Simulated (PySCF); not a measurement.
# C2H7BF2O: spin-spin couplings at several levels of theory, part 3 of 4

PySCF 2.14.0. Atoms count from 0.

### 8 Indirect couplings: B97-2/pcJ-1

The job: settings as JSON, then the geometry in Å.

```
{"job": {"kind": "j", "xc": "B97-2", "basis": "pcJ-1"}, "charge": 0, "multiplicity": 1}
C     -1.152981    -0.788636    -0.097953
O      0.008162    -0.006505    -0.395392
B      1.470303    -0.642059     0.202655
F      1.322548    -0.488079     1.561755
C     -0.148086     1.373502    -0.175164
F     -1.033600     1.861541    -1.066166
H     -2.017668    -0.336171    -0.598390
H     -1.300416    -0.833444     0.991423
H     -0.961754    -1.791170    -0.493308
H      2.275007     0.113225    -0.316876
H      1.401009    -1.788793    -0.203022
H      0.845698     1.812698    -0.332009
H     -0.522262     1.555123     0.846407
```

With the program's defaults for keys left out, this is: B97-2/pcJ-1 indirect spin-spin coupling, non-relativistic, gas phase.

The program printed:

```text
coarse grid: 10856 points
cycle   1  E = -379.9517045856  dE =  4.774e-01  |g| = 7.591e-01  |ddm| = 2.607e+00
cycle   2  E = -379.8711298179  dE =  8.057e-02  |g| = 1.088e+00  |ddm| = 1.266e+00
cycle   3  E = -380.0419192883  dE = -1.708e-01  |g| = 5.766e-02  |ddm| = 7.829e-01
cycle   4  E = -380.0423305391  dE = -4.113e-04  |g| = 3.341e-02  |ddm| = 5.268e-02
cycle   5  E = -380.0425047388  dE = -1.742e-04  |g| = 1.109e-02  |ddm| = 2.345e-02
cycle   6  E = -380.0425241343  dE = -1.940e-05  |g| = 2.389e-03  |ddm| = 6.380e-03
cycle   7  E = -380.0425252118  dE = -1.077e-06  |g| = 4.898e-04  |ddm| = 1.679e-03
final grid: 105648 points
cycle   8  E = -380.0891474087  dE = -1.812e-04  |g| = 1.785e-02  |ddm| = 2.259e-02
cycle   9  E = -380.0890849752  dE =  6.243e-05  |g| = 2.676e-02  |ddm| = 2.457e-02
cycle  10  E = -380.0891882609  dE = -1.033e-04  |g| = 1.737e-03  |ddm| = 1.531e-02
cycle  11  E = -380.0891887827  dE = -5.218e-07  |g| = 7.059e-04  |ddm| = 1.576e-03
cycle  12  E = -380.0891888551  dE = -7.247e-08  |g| = 1.559e-04  |ddm| = 5.316e-04
cycle  13  E = -380.0891888597  dE = -4.602e-09  |g| = 2.003e-05  |ddm| = 9.936e-05
cycle  14  E = -380.0891888598  dE = -6.708e-11  |g| = 6.500e-06  |ddm| = 1.419e-05
converged SCF energy = -380.0891888598

Indirect spin-spin couplings (Hz)
  i      j    bonds     total        FC       PSO       DSO        SD
  0 C    1 O    1     15.077    16.519    -1.304    -0.138         -
  0 C    2 B    2      0.139     0.237    -0.095    -0.005     0.002
  0 C    3 F    3      1.656     1.807     0.010    -0.019    -0.141
  0 C    4 C    2     -0.743    -0.556    -0.172    -0.015         -
  0 C    5 F    3      1.686     1.918    -0.011    -0.053    -0.169
  0 C    6 H    1    139.298   138.551    -0.083     0.830         -
  0 C    7 H    1    139.290   138.550    -0.095     0.835         -
  0 C    8 H    1    144.369   143.721    -0.136     0.784         -
  0 C    9 H    3      3.922     3.961     0.365    -0.404         -
  0 C   10 H    3      2.688     2.654    -0.066     0.099         -
  0 C   11 H    3      6.900     6.935     0.584    -0.619         -
  0 C   12 H    3      3.282     3.207     0.014     0.061         -
  1 O    2 B    1     10.155    10.539     0.354    -0.181    -0.557
  1 O    3 F    2    -12.337    -5.774    -2.470    -0.079    -4.014
  1 O    4 C    1     18.954    17.414     1.713    -0.173         -
  1 O    5 F    2    -26.847   -11.484    -9.188     0.011    -6.186
  1 O    6 H    2     -2.242    -1.684    -0.593     0.034         -
  1 O    7 H    2     -1.151    -0.720    -0.477     0.046         -
  1 O    8 H    2     -8.103    -7.450    -0.647    -0.007         -
  1 O    9 H    2    -10.002   -10.106     0.257    -0.153         -
  1 O   10 H    2    -11.011   -11.104     0.246    -0.153         -
  1 O   11 H    2    -11.142   -11.197     0.090    -0.034         -
  1 O   12 H    2     -1.220    -1.267     0.003     0.044         -
  2 B    3 F    1   -143.514  -111.971   -32.459     0.662     0.253
  2 B    4 C    2      1.209     1.280    -0.109     0.036     0.002
  2 B    5 F    3     -0.910    -0.389    -0.371    -0.388     0.239
  2 B    6 H    3      2.538     2.551     0.529    -0.563     0.021
  2 B    7 H    3      0.245     0.329    -0.047    -0.028    -0.009
  2 B    8 H    3      0.618     0.633    -0.155     0.162    -0.022
  2 B    9 H    1    140.564   140.370    -1.281     1.187     0.289
  2 B   10 H    1    143.601   143.395    -1.276     1.177     0.306
  2 B   11 H    3      0.424     0.462    -0.370     0.369    -0.037
  2 B   12 H    3     -0.100    -0.050     0.102    -0.149    -0.004
  3 F    4 C    3      0.987     1.328    -0.436     0.109    -0.014
  3 F    5 F    4      1.570    -0.794     5.341    -1.084    -1.894
  3 F    7 H    4      0.497     0.380    -0.621     0.980    -0.241
  3 F    8 H    4      0.290    -0.194     1.130    -0.484    -0.162
  3 F    9 H    2     44.508    47.590    -1.586    -0.832    -0.663
  3 F   10 H    2     42.202    45.122    -1.424    -0.859    -0.636
  3 F   11 H    4      0.466     0.125     0.337     0.150    -0.146
  3 F   12 H    4      0.478     0.283    -0.393     0.803    -0.214
  4 C    5 F    1   -282.464  -290.980    -5.467     0.835    13.147
  4 C    6 H    3      1.992     2.069    -0.134     0.057         -
  4 C    7 H    3      0.597     0.653    -0.048    -0.008         -
  4 C    8 H    3      7.401     7.437     0.517    -0.553         -
  4 C    9 H    3      4.661     4.657    -0.203     0.208         -
  4 C   10 H    3      6.138     6.159     0.320    -0.341         -
  4 C   11 H    1    170.368   169.991    -0.876     1.254         -
  4 C   12 H    1    165.786   165.367    -0.862     1.280         -
  5 F    6 H    4      0.731     0.463    -0.640     1.227    -0.320
  5 F    7 H    4      1.410     0.792     1.959    -0.972    -0.368
  5 F    8 H    4      2.618     2.571     1.505    -1.338    -0.119
  5 F    9 H    4      1.034     0.944     0.945    -0.769    -0.086
  5 F   10 H    4      5.377     5.370     1.133    -1.189     0.063
  5 F   11 H    2     43.202    44.076     3.383    -1.319    -2.938
  5 F   12 H    2     55.433    56.119     3.791    -1.193    -3.285
  6 H    7 H    2     -7.552    -7.605     2.389    -2.337         -
  6 H    8 H    2    -11.716   -11.719     2.422    -2.419         -
  6 H    9 H    4      1.191     1.289     1.521    -1.619         -
  6 H   10 H    4      0.428     0.510     1.272    -1.354         -
  6 H   11 H    4     -0.523    -0.347     1.989    -2.166         -
  6 H   12 H    4      0.293     0.396    -0.053    -0.051         -
  7 H    8 H    2    -11.063   -11.089     2.361    -2.335         -
  7 H    9 H    4     -0.363    -0.213     1.326    -1.476         -
  7 H   11 H    4     -0.644    -0.499     1.612    -1.758         -
  7 H   12 H    4      0.249     0.195    -1.499     1.554         -
  8 H    9 H    4      0.230     0.332     0.968    -1.070         -
  8 H   11 H    4      0.937     1.046     2.001    -2.110         -
  8 H   12 H    4     -0.393    -0.276     1.797    -1.914         -
  9 H   10 H    2      5.045     5.012     1.133    -1.100         -
  9 H   11 H    4     -0.647    -0.865    -2.309     2.527         -
  9 H   12 H    4     -0.235    -0.142     0.673    -0.766         -
 11 H   12 H    2     -3.888    -4.027     2.063    -1.924         -
```

Wall time 47 s (1 thread of Arm Neoverse V2, shared host); peak memory 1 GiB.

In short: J(C4,F5) -282.5 Hz, J(C4,H11) 168.1 Hz, J(B2,F3) -143.5 Hz (means over like pairs).

### 9 J couplings: CAM-B3LYP/pcJ-1

The job, as its differences from that of step 8:

```diff
@@ -1,2 +1,2 @@
-{"job": {"kind": "j", "xc": "B97-2", "basis": "pcJ-1"}, "charge": 0, "multiplicity": 1}
+{"job": {"kind": "j", "xc": "CAM-B3LYP", "basis": "pcJ-1"}, "charge": 0, "multiplicity": 1}
 C     -1.152981    -0.788636    -0.097953
```

Method: CAM-B3LYP/pcJ-1 indirect spin-spin coupling, non-relativistic, gas phase.

The program printed:

```text
coarse grid: 10856 points
cycle   1  E = -379.9225897711  dE =  5.832e-01  |g| = 7.989e-01  |ddm| = 2.569e+00
cycle   2  E = -379.8971647779  dE =  2.542e-02  |g| = 9.768e-01  |ddm| = 1.031e+00
cycle   3  E = -380.0283275814  dE = -1.312e-01  |g| = 5.152e-02  |ddm| = 5.552e-01
cycle   4  E = -380.0286791727  dE = -3.516e-04  |g| = 2.671e-02  |ddm| = 4.082e-02
cycle   5  E = -380.0287878161  dE = -1.086e-04  |g| = 9.637e-03  |ddm| = 1.923e-02
cycle   6  E = -380.0288013758  dE = -1.356e-05  |g| = 2.769e-03  |ddm| = 5.419e-03
cycle   7  E = -380.0288027864  dE = -1.411e-06  |g| = 4.054e-04  |ddm| = 2.020e-03
final grid: 105648 points
cycle   8  E = -380.0879462921  dE = -1.720e-04  |g| = 6.427e-03  |ddm| = 1.234e-02
cycle   9  E = -380.0879443993  dE =  1.893e-06  |g| = 7.116e-03  |ddm| = 6.034e-03
cycle  10  E = -380.0879517591  dE = -7.360e-06  |g| = 7.390e-04  |ddm| = 3.295e-03
cycle  11  E = -380.0879518309  dE = -7.178e-08  |g| = 3.631e-04  |ddm| = 6.580e-04
cycle  12  E = -380.0879518548  dE = -2.393e-08  |g| = 6.353e-05  |ddm| = 2.016e-04
cycle  13  E = -380.0879518554  dE = -5.638e-10  |g| = 2.770e-05  |ddm| = 5.429e-05
converged SCF energy = -380.0879518554

Indirect spin-spin couplings (Hz)
  i      j    bonds     total        FC       PSO       DSO        SD
  0 C    1 O    1     15.214    16.919    -1.567    -0.138         -
  0 C    2 B    2      0.211     0.316    -0.101    -0.005     0.000
  0 C    3 F    3      1.584     1.705     0.031    -0.019    -0.133
  0 C    4 C    2     -0.766    -0.570    -0.181    -0.015         -
  0 C    5 F    3      1.779     2.033    -0.027    -0.053    -0.175
  0 C    6 H    1    151.544   150.763    -0.040     0.822         -
  0 C    7 H    1    151.291   150.513    -0.050     0.828         -
  0 C    8 H    1    156.892   156.216    -0.099     0.775         -
  0 C    9 H    3      3.626     3.666     0.364    -0.405         -
  0 C   10 H    3      2.848     2.811    -0.062     0.099         -
  0 C   11 H    3      6.759     6.794     0.584    -0.619         -
  0 C   12 H    3      3.430     3.350     0.020     0.061         -
  1 O    2 B    1     15.060    15.563     0.302    -0.181    -0.624
  1 O    3 F    2    -15.667    -8.366    -2.776    -0.078    -4.447
  1 O    4 C    1     18.353    16.915     1.612    -0.173         -
  1 O    5 F    2    -30.553   -14.510    -9.629     0.010    -6.424
  1 O    6 H    2     -2.962    -2.393    -0.603     0.034         -
  1 O    7 H    2     -1.856    -1.427    -0.475     0.046         -
  1 O    8 H    2     -8.791    -8.123    -0.662    -0.007         -
  1 O    9 H    2    -10.961   -11.070     0.261    -0.152         -
  1 O   10 H    2    -12.093   -12.186     0.245    -0.152         -
  1 O   11 H    2    -11.661   -11.705     0.079    -0.034         -
  1 O   12 H    2     -1.785    -1.825    -0.003     0.044         -
  2 B    3 F    1   -144.550  -111.946   -33.533     0.660     0.269
  2 B    4 C    2      1.250     1.324    -0.113     0.036     0.003
  2 B    5 F    3     -1.087    -0.585    -0.368    -0.388     0.255
  2 B    6 H    3      2.279     2.290     0.530    -0.562     0.021
  2 B    7 H    3      0.278     0.361    -0.047    -0.028    -0.008
  2 B    8 H    3      0.563     0.581    -0.155     0.162    -0.026
  2 B    9 H    1    143.104   142.994    -1.268     1.176     0.202
  2 B   10 H    1    146.160   146.037    -1.263     1.166     0.219
  2 B   11 H    3      0.399     0.440    -0.369     0.369    -0.041
  2 B   12 H    3     -0.105    -0.057     0.103    -0.149    -0.002
  3 F    4 C    3      0.736     1.079    -0.441     0.109    -0.012
  3 F    5 F    4      1.515    -1.071     5.558    -1.083    -1.890
  3 F    6 H    4     -0.325    -0.472     1.440    -1.343     0.049
  3 F    8 H    4      0.207    -0.255     1.124    -0.484    -0.178
  3 F    9 H    2     51.405    54.568    -1.581    -0.837    -0.745
  3 F   10 H    2     49.060    52.056    -1.419    -0.864    -0.714
  3 F   11 H    4      0.384     0.071     0.330     0.150    -0.167
  3 F   12 H    4      0.285     0.051    -0.369     0.802    -0.199
  4 C    5 F    1   -279.813  -292.414    -2.981     0.835    14.747
  4 C    6 H    3      2.138     2.214    -0.133     0.057         -
  4 C    7 H    3      0.604     0.660    -0.048    -0.008         -
  4 C    8 H    3      7.547     7.585     0.515    -0.553         -
  4 C    9 H    3      4.855     4.848    -0.200     0.207         -
  4 C   10 H    3      5.842     5.865     0.319    -0.341         -
  4 C   11 H    1    184.387   183.988    -0.843     1.243         -
  4 C   12 H    1    179.747   179.301    -0.824     1.270         -
  5 F    6 H    4      0.284     0.021    -0.638     1.226    -0.325
  5 F    7 H    4      1.370     0.774     1.954    -0.972    -0.386
  5 F    8 H    4      2.690     2.641     1.508    -1.338    -0.120
  5 F    9 H    4      0.999     0.917     0.939    -0.769    -0.089
  5 F   10 H    4      4.845     4.828     1.148    -1.189     0.058
  5 F   11 H    2     49.962    50.994     3.391    -1.318    -3.105
  5 F   12 H    2     63.000    63.812     3.882    -1.193    -3.501
  6 H    7 H    2     -8.741    -8.787     2.386    -2.339         -
  6 H    8 H    2    -13.362   -13.357     2.416    -2.422         -
  6 H    9 H    4      1.331     1.432     1.519    -1.620         -
  6 H   10 H    4      0.432     0.516     1.270    -1.355         -
  6 H   11 H    4     -0.518    -0.338     1.986    -2.166         -
  6 H   12 H    4      0.334     0.439    -0.054    -0.051         -
  7 H    8 H    2    -12.809   -12.828     2.357    -2.338         -
  7 H    9 H    4     -0.373    -0.221     1.324    -1.477         -
  7 H   11 H    4     -0.665    -0.517     1.609    -1.757         -
  7 H   12 H    4      0.175     0.119    -1.496     1.552         -
  8 H    9 H    4      0.292     0.396     0.967    -1.071         -
  8 H   10 H    4     -0.184    -0.326    -1.730     1.873         -
  8 H   11 H    4      1.065     1.177     1.998    -2.110         -
  8 H   12 H    4     -0.448    -0.329     1.794    -1.914         -
  9 H   10 H    2      6.281     6.249     1.140    -1.107         -
  9 H   11 H    4     -0.782    -1.006    -2.303     2.527         -
  9 H   12 H    4     -0.289    -0.195     0.673    -0.766         -
 11 H   12 H    2     -4.636    -4.773     2.064    -1.927         -
```

Wall time 64 s (1 thread of Arm Neoverse V2, shared host); peak memory 1.1 GiB.

In short: J(C4,F5) -279.8 Hz, J(C4,H11) 182.1 Hz, J(C0,H6) 153.2 Hz (means over like pairs).

### 10 Spin-spin couplings: BHandHLYP/pcJ-1

The job, as its differences from that of step 9:

```diff
@@ -1,2 +1,2 @@
-{"job": {"kind": "j", "xc": "CAM-B3LYP", "basis": "pcJ-1"}, "charge": 0, "multiplicity": 1}
+{"job": {"kind": "j", "xc": "BHandHLYP", "basis": "pcJ-1"}, "charge": 0, "multiplicity": 1}
 C     -1.152981    -0.788636    -0.097953
```

With the program's defaults for keys left out, this is: BHandHLYP/pcJ-1 indirect spin-spin coupling, non-relativistic, gas phase.

The program printed:

```text
coarse grid: 10856 points
cycle   1  E = -379.9005223842  dE =  5.726e-01  |g| = 7.472e-01  |ddm| = 2.566e+00
cycle   2  E = -379.9084351242  dE = -7.913e-03  |g| = 7.915e-01  |ddm| = 8.774e-01
cycle   3  E = -379.9971710981  dE = -8.874e-02  |g| = 4.806e-02  |ddm| = 4.538e-01
cycle   4  E = -379.9975130366  dE = -3.419e-04  |g| = 2.313e-02  |ddm| = 3.877e-02
cycle   5  E = -379.9976041117  dE = -9.108e-05  |g| = 6.634e-03  |ddm| = 1.638e-02
cycle   6  E = -379.9976105901  dE = -6.478e-06  |g| = 2.230e-03  |ddm| = 3.998e-03
final grid: 105648 points
cycle   7  E = -380.0357403080  dE = -7.986e-05  |g| = 3.486e-03  |ddm| = 1.042e-02
cycle   8  E = -380.0357411493  dE = -8.413e-07  |g| = 2.843e-03  |ddm| = 3.555e-03
cycle   9  E = -380.0357425397  dE = -1.390e-06  |g| = 4.626e-04  |ddm| = 1.533e-03
cycle  10  E = -380.0357425660  dE = -2.626e-08  |g| = 2.110e-04  |ddm| = 3.813e-04
cycle  11  E = -380.0357425737  dE = -7.704e-09  |g| = 2.644e-05  |ddm| = 1.224e-04
cycle  12  E = -380.0357425738  dE = -1.401e-10  |g| = 2.011e-05  |ddm| = 3.643e-05
converged SCF energy = -380.0357425738

Indirect spin-spin couplings (Hz)
  i      j    bonds     total        FC       PSO       DSO        SD
  0 C    1 O    1     11.099    12.634    -1.396    -0.138         -
  0 C    2 B    2     -0.008     0.087    -0.091    -0.005     0.001
  0 C    3 F    3      1.593     1.674     0.064    -0.019    -0.126
  0 C    4 C    2     -1.509    -1.325    -0.169    -0.015         -
  0 C    5 F    3      2.213     2.449    -0.004    -0.053    -0.180
  0 C    6 H    1    165.821   165.053    -0.043     0.811         -
  0 C    7 H    1    165.736   164.971    -0.051     0.816         -
  0 C    8 H    1    171.265   170.593    -0.092     0.765         -
  0 C    9 H    3      3.725     3.764     0.366    -0.405         -
  0 C   10 H    3      2.778     2.743    -0.064     0.099         -
  0 C   11 H    3      7.072     7.107     0.585    -0.619         -
  0 C   12 H    3      3.262     3.186     0.015     0.060         -
  1 O    2 B    1     13.863    14.337     0.310    -0.181    -0.603
  1 O    3 F    2    -23.254   -16.298    -2.618    -0.078    -4.259
  1 O    4 C    1     13.292    11.877     1.589    -0.173         -
  1 O    5 F    2    -38.455   -23.052    -9.107     0.010    -6.306
  1 O    6 H    2     -2.961    -2.413    -0.584     0.035         -
  1 O    7 H    2     -2.306    -1.898    -0.455     0.048         -
  1 O    8 H    2     -8.491    -7.840    -0.645    -0.006         -
  1 O    9 H    2    -11.171   -11.279     0.260    -0.152         -
  1 O   10 H    2    -12.259   -12.349     0.242    -0.152         -
  1 O   11 H    2    -11.011   -11.040     0.063    -0.034         -
  1 O   12 H    2     -2.107    -2.145    -0.007     0.045         -
  2 B    3 F    1   -108.656   -78.590   -30.930     0.658     0.206
  2 B    4 C    2      0.907     0.974    -0.107     0.037     0.003
  2 B    5 F    3     -1.202    -0.762    -0.288    -0.388     0.235
  2 B    6 H    3      2.233     2.245     0.532    -0.563     0.019
  2 B    7 H    3      0.267     0.346    -0.045    -0.028    -0.007
  2 B    8 H    3      0.527     0.543    -0.154     0.162    -0.024
  2 B    9 H    1    153.477   153.388    -1.235     1.165     0.159
  2 B   10 H    1    156.689   156.586    -1.229     1.156     0.177
  2 B   11 H    3      0.315     0.350    -0.365     0.369    -0.039
  2 B   12 H    3     -0.087    -0.039     0.103    -0.149    -0.001
  3 F    4 C    3      0.731     0.981    -0.346     0.109    -0.013
  3 F    5 F    4      0.623    -1.607     5.044    -1.083    -1.731
  3 F    6 H    4     -0.400    -0.537     1.443    -1.345     0.039
  3 F    9 H    2     59.223    62.118    -1.226    -0.839    -0.830
  3 F   10 H    2     57.002    59.750    -1.085    -0.866    -0.797
  3 F   11 H    4      0.365     0.063     0.325     0.149    -0.173
  3 F   12 H    4      0.267     0.036    -0.384     0.800    -0.184
  4 C    5 F    1   -250.894  -264.242    -2.294     0.835    14.807
  4 C    6 H    3      2.187     2.259    -0.129     0.057         -
  4 C    7 H    3      0.609     0.664    -0.046    -0.008         -
  4 C    8 H    3      7.951     7.988     0.517    -0.554         -
  4 C    9 H    3      4.777     4.770    -0.200     0.207         -
  4 C   10 H    3      6.013     6.035     0.319    -0.341         -
  4 C   11 H    1    200.531   200.114    -0.810     1.228         -
  4 C   12 H    1    195.529   195.069    -0.796     1.255         -
  5 F    6 H    4     -0.180    -0.432    -0.643     1.225    -0.330
  5 F    7 H    4      0.866     0.326     1.899    -0.974    -0.385
  5 F    8 H    4      2.246     2.198     1.517    -1.341    -0.129
  5 F    9 H    4      1.008     0.938     0.930    -0.769    -0.091
  5 F   10 H    4      5.202     5.170     1.170    -1.190     0.052
  5 F   11 H    2     57.200    58.380     3.441    -1.326    -3.295
  5 F   12 H    2     69.831    70.782     3.944    -1.201    -3.694
  6 H    7 H    2    -11.131   -11.167     2.396    -2.360         -
  6 H    8 H    2    -16.153   -16.137     2.426    -2.441         -
  6 H    9 H    4      1.427     1.529     1.521    -1.622         -
  6 H   10 H    4      0.450     0.536     1.272    -1.357         -
  6 H   11 H    4     -0.562    -0.382     1.989    -2.169         -
  6 H   12 H    4      0.289     0.396    -0.051    -0.056         -
  7 H    8 H    2    -15.465   -15.474     2.367    -2.358         -
  7 H    9 H    4     -0.385    -0.232     1.326    -1.479         -
  7 H   11 H    4     -0.712    -0.562     1.612    -1.762         -
  8 H    9 H    4      0.259     0.364     0.969    -1.073         -
  8 H   10 H    4     -0.239    -0.384    -1.728     1.873         -
  8 H   11 H    4      1.185     1.296     2.002    -2.114         -
  8 H   12 H    4     -0.483    -0.361     1.796    -1.918         -
  9 H   10 H    2      6.316     6.287     1.147    -1.118         -
  9 H   11 H    4     -0.945    -1.172    -2.302     2.529         -
  9 H   12 H    4     -0.299    -0.204     0.674    -0.770         -
 11 H   12 H    2     -6.355    -6.486     2.084    -1.953         -
```

Wall time 62 s (1 thread of Arm Neoverse V2, shared host); peak memory 1 GiB.

In short: J(C4,F5) -250.9 Hz, J(C4,H11) 198.0 Hz, J(C0,H6) 167.6 Hz (means over like pairs).

(Continued in part 4 of 4.)
